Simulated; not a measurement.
# Nb5Ag3: one candidate of a structure search, part 3 of 3

The task: take a trial cell of Nb5Ag3 to zero force and stress.

DFT PBE, scalar-relativistic, plane waves, PAW. Earlier steps stand in the parts before.

## 4. Spin check on a coarse mesh

Contents of input.yaml:

```yaml
crystal:
  lattice:
    - [5.6454971974, 0.0, 0.0]
    - [-2.8227485987, 4.8891439899, 0.0]
    - [0.0, 0.0, 5.630163768]
  atoms:
    - { symbol: Nb, position: [0.5, 0.0, 0.5], spin: 1.0 }
    - { symbol: Nb, position: [0.0, 0.5, 0.5], spin: 1.0 }
    - { symbol: Nb, position: [0.5, 0.5, 0.5], spin: 1.0 }
    - { symbol: Nb, position: [0.0, 0.0, 0.5], spin: 1.0 }
    - { symbol: Nb, position: [0.0, 0.0, 0.0], spin: 1.0 }
    - { symbol: Ag, position: [0.5, 0.0, 0.0] }
    - { symbol: Ag, position: [0.0, 0.5, 0.0] }
    - { symbol: Ag, position: [0.5, 0.5, 0.0] }
basis:
  ecutwfc: 420
kpoints:
  mp_grid: { grid: [6, 6, 4] }
hamiltonian:
  xc: pbe
scf:
  occupations: { method: gaussian, width: 0.1 }
  lower_state_search: "off"
output:
  forces: true
  stress: true
  eigenvalues: true
  populations: true
magnetization:
  spin_polarized: true
```

On the command line:

```
$ dft run input.yaml --threads 1 --pin off --max-ram 2560MiB --backend cpu --events-out ev --progress --plain --runs-dir out
```

Output, cut to the lines that bear on the results:

```text
[...]
SCF converged after 25 iterations
Magnetization: 1.3009 μB (61.6505 up, 60.3495 down)
Absolute magnetization: 1.5035 μB (∫|ρ↑−ρ↓|, with the PAW one-centre terms)
Spin contamination: 0.1332 ħ² per cell (⟨S²⟩ above its minimum at these occupations)
[...]
Free energy (F): -45526.893862 eV
[...]
E sigma→0 (E₀):  -45526.872415 eV
Entropy (-TS):   -0.042894 eV (-5.362 meV/atom)
Fermi energy:    16.068043 eV
[...]
  P = ⅓ Tr σ = 0.2103 GPa (2.103 kbar)
--- Band table (eV; the first three rows and the last of 42) ---
[...]
--- Löwdin populations: 8 sites ---
  site symbol       q [e]    m [muB]
     0     Nb     13.1082     0.0063
     1     Nb     13.1082     0.0063
     2     Nb     13.1082     0.0063
     3     Nb     13.0355    -0.1034
     4     Nb     13.1777     1.2049
     5     Ag     18.5949     0.0457
     6     Ag     18.5949     0.0457
     7     Ag     18.5949     0.0457
  spilling = 0.005556 (of n_electrons = 122.000000)
```

Run time: 49 s. Hardware: 1 thread of Intel Xeon at 2.80GHz (Skylake/Cascade Lake), shared host; peak memory 0.74 GiB.

Site by site:

| atom | moment in the atom's sphere (μB) | Löwdin electrons |
| --- | --- | --- |
| Nb1 | 0.01 | 13.11 |
| Nb2 | 0.01 | 13.11 |
| Nb3 | 0.01 | 13.11 |
| Nb4 | -0.06 | 13.04 |
| Nb5 | 0.79 | 13.18 |
| Ag6 | 0.07 | 18.59 |
| Ag7 | 0.07 | 18.59 |
| Ag8 | 0.07 | 18.59 |

The Löwdin counts miss 0.68 of the 122 electrons, which the atomic orbitals do not span, so they are no charges.

The same cell is solved with trial moments on Nb. The largest site moment that stays is 0.79 μB and the cell's total 1.30 μB. The workflow keeps spin only above 0.25 μB on a site, so spin is kept from here on.

## 5. Relaxation on the finer mesh

The end of the coarse run is made exact in the group found at a tolerance of 0.06 Å and reduced to its primitive cell.

Contents of input.yaml:

```yaml
crystal:
  lattice:
    - [5.6454971974, 0.0, 0.0]
    - [-2.8227485987, 4.8891439899, 0.0]
    - [0.0, 0.0, 5.630163768]
  atoms:
    - { symbol: Nb, position: [0.5, 0.0, 0.5] }
    - { symbol: Nb, position: [0.0, 0.5, 0.5] }
    - { symbol: Nb, position: [0.5, 0.5, 0.5] }
    - { symbol: Nb, position: [0.0, 0.0, 0.5] }
    - { symbol: Nb, position: [0.0, 0.0, 0.0], spin: 0.87 }
    - { symbol: Ag, position: [0.5, 0.0, 0.0] }
    - { symbol: Ag, position: [0.0, 0.5, 0.0] }
    - { symbol: Ag, position: [0.5, 0.5, 0.0] }
basis:
  ecutwfc: 420
kpoints:
  mp_grid: { grid: [12, 12, 8] }
hamiltonian:
  xc: pbe
scf:
  occupations: { method: gaussian, width: 0.1 }
output:
  forces: true
  stress: true
  eigenvalues: true
  populations: true
magnetization:
  spin_polarized: true
relax:
  adjacent_minimum: "off"
  f_tol: 0.01
  max_steps: 80
  cell: { stress_tol: 0.05 }
```

On the command line:

```
$ dft run input.yaml --threads 1 --pin off --max-ram 2560MiB --backend cpu --events-out ev --progress --plain --runs-dir out
```

Output:

```text
Warning: RAYON_NUM_THREADS=1 ignored (pool sized by the plan → 1); use --threads N
Engine: dft, x86_64-unknown-linux-gnu
Pseudopotentials: kind: paw
Pseudopotential: Nb, paw, valence charge 13, recommended cutoff 420 eV (normal), Nb.paw
Pseudopotential: Ag, paw, valence charge 19, recommended cutoff 420 eV (normal), Ag.paw
Functional definition: PBE
  parameter kappa = 0.804
  parameter beta = 0.06672455060314922
  exchange = pbe_x(kappa = kappa, mu = beta*pi^2/3)
  correlation = pbe_c(beta = beta)
Crystal: 8 atoms, lattice volume = 155.402 Å³
Basis set: ecut = 420 eV, 3019 PW (Γ), exchange–correlation on 80×80×80 points (8 copies of the dense FFT grid, shifted against one another)
Bands: 74, of which v1, the nominal top of the filled ones, is band 61 counted from 1 (60 counted from 0)
Symmetry: 24 space group operations
Space group: P6/mmm (ITA 191), of the structure as read, at distance tolerance 5.4e-5 Å
Magnetic group: BNS 191.233 (UNI 1463), of the structure as read, at distance tolerance 5.4e-5 Å
k-points: 95 of 1152
Non-local potential: Nb, projectors of the file, l = 0: 3, l = 1: 2, l = 2: 2, l = 3: 1
Non-local potential: Ag, projectors of the file, l = 0: 3, l = 1: 2, l = 2: 2, l = 3: 1
PAW form: soft (Blöchl's): semilocal exchange-correlation on the pseudo side does not see the compensation charge
PAW one-centre angular grid: Nb, 590 points (default); XC on 64 Gauss nodes
PAW one-centre angular grid: Ag, 590 points (default); XC on 64 Gauss nodes
Initial density: superposition of atomic densities (chi_scale 0.1, normalization cell)
Starting moments: Σ|m| = 0.87 μB on 1 of 8 sites
Initial wavefunctions: pseudopotential atomic-orbital guess
Functional: x = pbe(κ = 0.804, μ = 0.2195149727645171), c = pbe(β = 0.06672455060314922)
SCF iter   1: F=—  HF=-45531.149947 eV  |F-HF|=—  |Δ(HF+E_count)|=         —  Δρ=4.87e-2 (↑4.87e-2 ↓4.82e-2)  dr2=2.52e1  dr2_m=1.09e-2  M=0.766 μB ∫|m|=0.838 μB  β_m=0.30  ethr=3.10e-3  ⟨swp⟩=4.8  Hψ=41447  notcnv=0  defer=1
Mixer restart at iter 1: flushing history
preconditioner: auto → Kerker (q_TF=auto, 2.620 Å⁻¹)  [metal: Δε(μ)=0.003 eV  Ē_g=4.574 eV  σ=0.100 eV  W_gap=0.02  n_scr=58 (ndim 8)  ℏωp=22.7 eV  f_vac=0.000  D(μ)=8.70/eV (n_scr^D=82)]
spin=Collinear: Kerker preconditioning applied to the charge; magnetization (m = ρ↑ − ρ↓) channel mixes plain (no charge-response kernel on spin).
SCF iter   2: F=—  HF=-45528.509151 eV  |F-HF|=—  |Δ(HF+E_count)|=    2.64e0  Δρ=2.72e-2 (↑2.72e-2 ↓2.67e-2)  dr2=7.58e0  dr2_m=4.79e-3  M=0.788 μB ∫|m|=0.871 μB  β_m=0.45  ethr=3.10e-3  ⟨swp⟩=2.0  Hψ=23239  notcnv=0  defer=967
SCF iter   3: F=—  HF=-45527.163448 eV  |F-HF|=—  |Δ(HF+E_count)|=    1.35e0  Δρ=1.14e-2 (↑1.14e-2 ↓1.14e-2)  dr2=1.13e0  dr2_m=1.82e-3  M=0.820 μB ∫|m|=0.899 μB  β_m=0.61  ethr=3.10e-3  ⟨swp⟩=2.1  Hψ=21216  notcnv=0  defer=957
SCF iter   4: F=—  HF=-45526.899701 eV  |F-HF|=—  |Δ(HF+E_count)|=   2.64e-1  Δρ=3.62e-3 (↑3.62e-3 ↓3.05e-3)  dr2=8.17e-2  dr2_m=8.26e-4  M=0.838 μB ∫|m|=0.925 μB  β_m=0.81  ethr=9.22e-4  ⟨swp⟩=2.4  Hψ=24093  notcnv=0  defer=944
SCF iter   5: F=—  HF=-45526.947229 eV  |F-HF|=—  |Δ(HF+E_count)|=         —  Δρ=2.39e-3 (↑2.39e-3 ↓1.21e-3)  dr2=2.37e-2  dr2_m=2.46e-3  M=0.974 μB ∫|m|=1.070 μB  β_m=0.81  ethr=6.70e-5  ⟨swp⟩=2.0  Hψ=24998  notcnv=0  defer=942
Mixer restart at iter 5: flushing history
SCF iter   6: F=—  HF=-45526.945627 eV  |F-HF|=—  |Δ(HF+E_count)|=   1.60e-3  Δρ=1.20e-3 (↑1.20e-3 ↓1.11e-3)  dr2=5.88e-3  dr2_m=1.28e-3  M=1.053 μB ∫|m|=1.161 μB  β_m=0.90  ethr=1.95e-5  ⟨swp⟩=2.0  Hψ=17668  notcnv=0  defer=942
SCF iter   7: F=—  HF=-45526.946633 eV  |F-HF|=—  |Δ(HF+E_count)|=   1.01e-3  Δρ=7.42e-4 (↑6.88e-4 ↓7.42e-4)  dr2=3.83e-3  dr2_m=3.90e-4  M=1.097 μB ∫|m|=1.214 μB  β_m=0.95  ethr=4.82e-6  ⟨swp⟩=2.0  Hψ=19086  notcnv=0  defer=942
SCF iter   8: F=—  HF=-45526.947006 eV  |F-HF|=—  |Δ(HF+E_count)|=   3.73e-4  Δρ=5.09e-4 (↑3.82e-4 ↓5.09e-4)  dr2=8.05e-4  dr2_m=2.14e-4  M=1.141 μB ∫|m|=1.269 μB  β_m=0.98  ethr=3.14e-6  ⟨swp⟩=2.0  Hψ=20089  notcnv=0  defer=942
SCF iter   9: F=—  HF=-45526.947146 eV  |F-HF|=—  |Δ(HF+E_count)|=   1.40e-4  Δρ=4.46e-4 (↑4.46e-4 ↓2.24e-4)  dr2=5.32e-4  dr2_m=1.42e-4  M=1.177 μB ∫|m|=1.313 μB  β_m=0.99  ethr=6.60e-7  ⟨swp⟩=2.0  Hψ=19576  notcnv=0  defer=937
SCF iter  10: F=—  HF=-45526.947207 eV  |F-HF|=—  |Δ(HF+E_count)|=   6.12e-5  Δρ=1.59e-4 (↑1.59e-4 ↓8.76e-5)  dr2=8.47e-5  dr2_m=1.56e-5  M=1.207 μB ∫|m|=1.351 μB  β_m=0.99  ethr=4.36e-7  ⟨swp⟩=2.0  Hψ=22477  notcnv=0  defer=937
SCF iter  11: F=—  HF=-45526.947193 eV  |F-HF|=—  |Δ(HF+E_count)|=   1.45e-5  Δρ=7.33e-5 (↑6.32e-5 ↓7.33e-5)  dr2=3.84e-5  dr2_m=4.77e-7  M=1.217 μB ∫|m|=1.363 μB  β_m=0.86  ethr=6.94e-8  ⟨swp⟩=2.0  Hψ=25193  notcnv=0  defer=937
SCF iter  12: F=—  HF=-45526.947189 eV  |F-HF|=—  |Δ(HF+E_count)|=   3.42e-6  Δρ=2.82e-5 (↑1.97e-5 ↓2.82e-5)  dr2=2.69e-6  dr2_m=3.42e-7  M=1.218 μB ∫|m|=1.366 μB  β_m=0.93  ethr=3.15e-8  ⟨swp⟩=2.5  Hψ=21102  notcnv=0  defer=937
SCF iter  13: F=—  HF=-45526.947189 eV  |F-HF|=—  |Δ(HF+E_count)|=   1.41e-7  Δρ=6.58e-6 (↑4.44e-6 ↓6.58e-6)  dr2=4.27e-7  dr2_m=5.12e-9  M=1.221 μB ∫|m|=1.369 μB  β_m=0.97  ethr=2.20e-9  ⟨swp⟩=2.0  Hψ=21857  notcnv=0  defer=937
SCF iter  14: F=—  HF=-45526.947189 eV  |F-HF|=—  |Δ(HF+E_count)|=   1.43e-8  Δρ=6.62e-7 (↑6.18e-7 ↓6.62e-7)  dr2=2.79e-9  dr2_m=3.34e-11  M=1.221 μB ∫|m|=1.370 μB  β_m=0.98  ethr=3.50e-10  ⟨swp⟩=1.7  Hψ=16701  notcnv=0  defer=937
SCF iter  15: F=-45526.947189 eV  HF=-45526.947189 eV  |F-HF|=3.20e-10  |Δ(HF+E_count)|=  6.84e-10  Δρ=3.18e-7 (↑3.18e-7 ↓1.83e-7)  dr2=4.81e-10  dr2_m=3.18e-11  M=1.221 μB ∫|m|=1.370 μB  ethr=2.29e-12  ⟨swp⟩=6.8  Hψ=50636  notcnv=0
SCF 1 converged in 15 iterations: F = -45526.947189 eV  dr2 = 4.81e-10
relax step   1: F+E_penalty+E_count = -45526.94718928 eV  Δ(F+E_penalty+E_count) = +0.000e0 eV  max|allowed force component| = 9.203e-30 eV/Å  Δτ_max = 0.0000 Å  P = +0.237 GPa  Ω = 155.402 Å³  (15 SCF iters, dr2 threshold 1.00e-7 eV, accepted)
[... 19 lines left out ...]
relax step   2: F+E_penalty+E_count = -45526.94711623 eV  Δ(F+E_penalty+E_count) = +7.305e-5 eV  max|allowed force component| = 1.420e-28 eV/Å  Δτ_max = 0.0000 Å  P = -0.367 GPa  Ω = 156.098 Å³  energy of the carried Pulay correction = -1.662e-4 eV  (10 SCF iters, dr2 threshold 5.97e-7 eV, accepted)
[... 14 lines left out ...]
relax step   3: F+E_penalty+E_count = -45526.94818069 eV  Δ(F+E_penalty+E_count) = -1.064e-3 eV  max|allowed force component| = 3.782e-28 eV/Å  Δτ_max = 0.0000 Å  P = +0.033 GPa  Ω = 155.607 Å³  energy of the carried Pulay correction = -4.829e-5 eV  (9 SCF iters, dr2 threshold 7.60e-7 eV, accepted)
[... 14 lines left out ...]
relax step   4: F+E_penalty+E_count = -45526.94817003 eV  Δ(F+E_penalty+E_count) = +1.066e-5 eV  max|allowed force component| = 3.872e-29 eV/Å  Δτ_max = 0.0000 Å  P = -0.014 GPa  Ω = 155.673 Å³  energy of the carried Pulay correction = -6.450e-5 eV  (9 SCF iters, dr2 threshold 9.08e-9 eV, accepted)
[... 13 lines left out ...]
relax step   5: F+E_penalty+E_count = -45526.94823641 eV  Δ(F+E_penalty+E_count) = -6.638e-5 eV  max|allowed force component| = 3.714e-29 eV/Å  Δτ_max = 0.0000 Å  P = -0.014 GPa  Ω = 155.673 Å³  stress off target by 3.23e-2 GPa  SCF on the basis re-selected at this cell (its energy is not comparable with the rows above)  (8 SCF iters)
basis re-selected at this cell: Δ(F+E_penalty+E_count) = -6.638e-5 eV, ΔP = -0.000 GPa vs the last step (what re-selecting the basis moved, of the pressure what is left beyond the Pulay correction that the steps carried, after the strain that the cell walked since its last selection, with what the two solves' SCF thresholds leave and, on support functions, any second-order correction that the steps lacked; it is no measure of the basis error at this ecutwfc). This SCF's stress stands 3.23e-2 GPa from its target on what of the cell is left free (relax.cell.stress_tol is 5.00e-2 GPa) and its largest allowed force component is 3.71e-29 eV/Å (relax.f_tol is 1.00e-2 eV/Å): within both
SCF converged after 8 iterations
Magnetization: 1.2440 μB (61.6220 up, 60.3780 down)
Absolute magnetization: 1.3962 μB (∫|ρ↑−ρ↓|, with the PAW one-centre terms)
Spin contamination: 0.0984 ħ² per cell (⟨S²⟩ above its minimum at these occupations)
Per-site moments (μB) at R_I (Å): [(0.03228318961783962, 1.1592776315630744), (0.03228318961783934, 1.1592776315630744), (0.03228318961783954, 1.1592776315630744), (-0.06464322848505939, 1.1592776315630744), (0.6824458365852473, 1.1592776315630744), (0.06392127670519888, 1.1592776315630744), (0.06392127670519901, 1.1592776315630744), (0.06392127670519898, 1.1592776315630744)]
Free energy (F): -45526.948236 eV
Harris-Foulkes:  -45526.948236 eV  (|F-HF|=5.82e-11)
Internal energy: -45526.900486 eV  (E = F + TS)
E sigma→0 (E₀):  -45526.924361 eV
Entropy (-TS):   -0.047751 eV (-5.969 meV/atom)
Fermi energy:    16.000057 eV
--- Per-component energies (eV) ---
  E_band       = -1277.588340
  E_kinetic    = 3548.624142
  E_local      = -11931.559016  (includes V_loc(G=0)·N_el)
  E_nonlocal   = 841.317026
  E_hartree    = 4899.027378
  E_xc         = -1428.427043
  E_vxc        = -1764.356157  (∫ρ·V_xc dr)
  E_paw        = -27071.322685  (= ΣΔE_a)
  E_vpaw       = -1769.670127  (= ΣTr[D̂ρ^β])
  E_aug_tail   = 0.000961  (compensation charges beyond the density's cutoff)
  E_ewald      = -14384.561248
  E_smearing   = -0.047751  (= −TS)
  E_closure    = -0.000000  (closes the sum)
  Σ components = -45526.948236   (vs F -45526.948236, Δ=0.00e0)
--- Forces (eV/Å), atoms counted from 1 ---
  atom   1  Nb     0.00000000     0.00000000     0.00000000
  atom   2  Nb     0.00000000     0.00000000     0.00000000
  atom   3  Nb    -0.00000000    -0.00000000     0.00000000
  atom   4  Nb     0.00000000     0.00000000     0.00000000
  atom   5  Nb    -0.00000000     0.00000000     0.00000000
  atom   6  Ag    -0.00000000     0.00000000     0.00000000
  atom   7  Ag     0.00000000     0.00000000     0.00000000
  atom   8  Ag    -0.00000000     0.00000000     0.00000000
  max |Σ_I F_I| component: 3.94e-29 eV/Å
--- Stress (GPa, compression-positive) ---
       -0.004609       0.000000       0.000000
        0.000000      -0.004609       0.000000
        0.000000       0.000000      -0.032306
  P = ⅓ Tr σ = -0.0138 GPa (-0.138 kbar)
--- Band table (eV; the first three rows and the last of 190) ---
  k-point 0 ↑: bands = ["-76.2889", "-76.2773", "-76.2773", "-39.8201", "-39.8201", "-39.7800", "-39.7703", "-39.7592", "-39.7562", "-39.7562", "-39.6466", "-39.6466", "-39.3251", "-38.8988", "-38.6991", "-38.6991", "-38.4214", "-15.5937", "-15.5461", "-15.5461", "-15.5307", "-15.4535", "-15.4535", "-15.0722", "-14.9027", "-14.9027", "-14.4702", "-14.4108", "-14.4108", "-14.2881", "-14.0591", "-14.0591", "9.2181", "9.8436", "9.9433", "9.9433", "10.1691", "10.1951", "10.4027", "10.4027", "11.0675", "11.0675", "11.5534", "11.5534", "11.8022", "12.0811", "12.0811", "12.4220", "12.6720", "12.7999", "12.7999", "12.9856", "13.9028", "14.1806", "14.1806", "14.7292", "15.2184", "15.8640", "15.8640", "16.1901", "16.5100", "16.5100", "16.5651", "16.5651", "17.1654", "17.1654", "18.5063", "18.5063", "18.5142", "18.9072", "18.9072", "19.4435", "19.8297", "19.8297"]
[... 3 lines left out ...]
--- Relaxed structure (4 steps of the walk, 4 accepted, 1 SCFs on fresh bases) ---
  F+E_penalty+E_count = -45526.94823641 eV   max|allowed force component| = 3.714e-29 eV/Å   (the final SCF, on the basis selected at the relaxed cell)
  cell:  # Å, volume = 155.6734 Å³
    - [5.655163784061166, 0.0, 0.0]
    - [-2.827581892030583, 4.897515499558705, 0.0]
    - [0.0, 0.0, 5.620740031820967]
  atoms:
    - { symbol: Nb, position: [0.5, 5.215075723848194e-35, 0.49999999999999994] }
    - { symbol: Nb, position: [0.0, 0.5, 0.49999999999999994] }
    - { symbol: Nb, position: [0.5, 0.5, 0.49999999999999994] }
    - { symbol: Nb, position: [-2.3034278376367011e-35, -2.950550587798057e-35, 0.49999999999999994] }
    - { symbol: Nb, position: [-2.428794519063753e-35, -1.473351858053006e-35, 0.0] }
    - { symbol: Ag, position: [0.5, 2.470973916856521e-35, 0.0] }
    - { symbol: Ag, position: [0.0, 0.5, 0.0] }
    - { symbol: Ag, position: [0.5, 0.5, 0.0] }
--- Löwdin populations: 8 sites ---
  site symbol       q [e]    m [muB]
     0     Nb     13.1075     0.0449
     1     Nb     13.1075     0.0449
     2     Nb     13.1075     0.0449
     3     Nb     13.0501    -0.1015
     4     Nb     13.1697     1.0441
     5     Ag     18.5952     0.0441
     6     Ag     18.5952     0.0441
     7     Ag     18.5952     0.0441
  spilling = 0.005508 (of n_electrons = 122.000000)
```

Run time: 9 min. Hardware: 1 thread of Intel Xeon at 2.80GHz (Skylake/Cascade Lake), shared host; peak memory 1.6 GiB.

Relaxation path:

| step | E - E(step 1) (eV/cell) | largest force component (eV/Å) | pressure (GPa) | volume (Å³) |
| --- | --- | --- | --- | --- |
| 1 | 0.0000 | 0.0000 | 0.24 | 155.40 |
| 2 | 0.0001 | 0.0000 | -0.37 | 156.10 |
| 3 | -0.0010 | 0.0000 | 0.03 | 155.61 |
| 4 | -0.0010 | 0.0000 | -0.01 | 155.67 |
| 5 | -0.0010 | 0.0000 | -0.01 | 155.67 |

Step 1 is the start. Step 5 repeats the geometry before it on a plane-wave basis chosen anew for that cell, so its energy need not be comparable with the rows above.

|  | before | after | change |
| --- | --- | --- | --- |
| a (Å) | 5.645 | 5.655 | +0.2 % |
| b (Å) | 5.645 | 5.655 | +0.2 % |
| c (Å) | 5.630 | 5.621 | -0.2 % |
| volume (Å³/atom) | 19.43 | 19.46 | +0.2 % |
| shortest distance (Å) | 2.815 | 2.810 | -0.2 % |
| space group (0.01 Å) | P6/mmm | P6/mmm | same |

Forces and stress were held to the start's 24 operations: a distortion of lower symmetry was not tested.

Site by site:

```
atom  moment in the atom's sphere (μB)  Löwdin electrons
 Nb1                              0.03             13.11
 Nb2                              0.03             13.11
 Nb3                              0.03             13.11
 Nb4                             -0.06             13.05
 Nb5                              0.68             13.17
 Ag6                              0.06             18.60
 Ag7                              0.06             18.60
 Ag8                              0.06             18.60
```

The Löwdin counts miss 0.67 of the 122 electrons, which the atomic orbitals do not span, so they are no charges.

## 6. Outcome

The summary covers parts 1 to 3. Changes of volume or cell count from the first structure of part 1.

| quantity | value |
| --- | --- |
| symmetry at the end (tolerance 0.05 Å) | space group P6/mmm (No. 191) |
| conventional cell | a = 5.655 Å, b = 5.655 Å, c = 5.621 Å, α = 90.00°, β = 90.00°, γ = 120.00° |
| volume | 19.46 Å³/atom |
| energy over the elements | +0.77 eV/atom |
| gap on the mesh | none (metal) |
| total moment | 1.24 μB/cell |

The space group P6/mmm (No. 191) is kept, and the volume per atom grows by 6.9 % from the first guess. The formation energy is positive, so the separate elements lie lower. No finished test with a distortion of lower symmetry is shown, so the end may be a saddle point. Other magnetic orders were not searched.
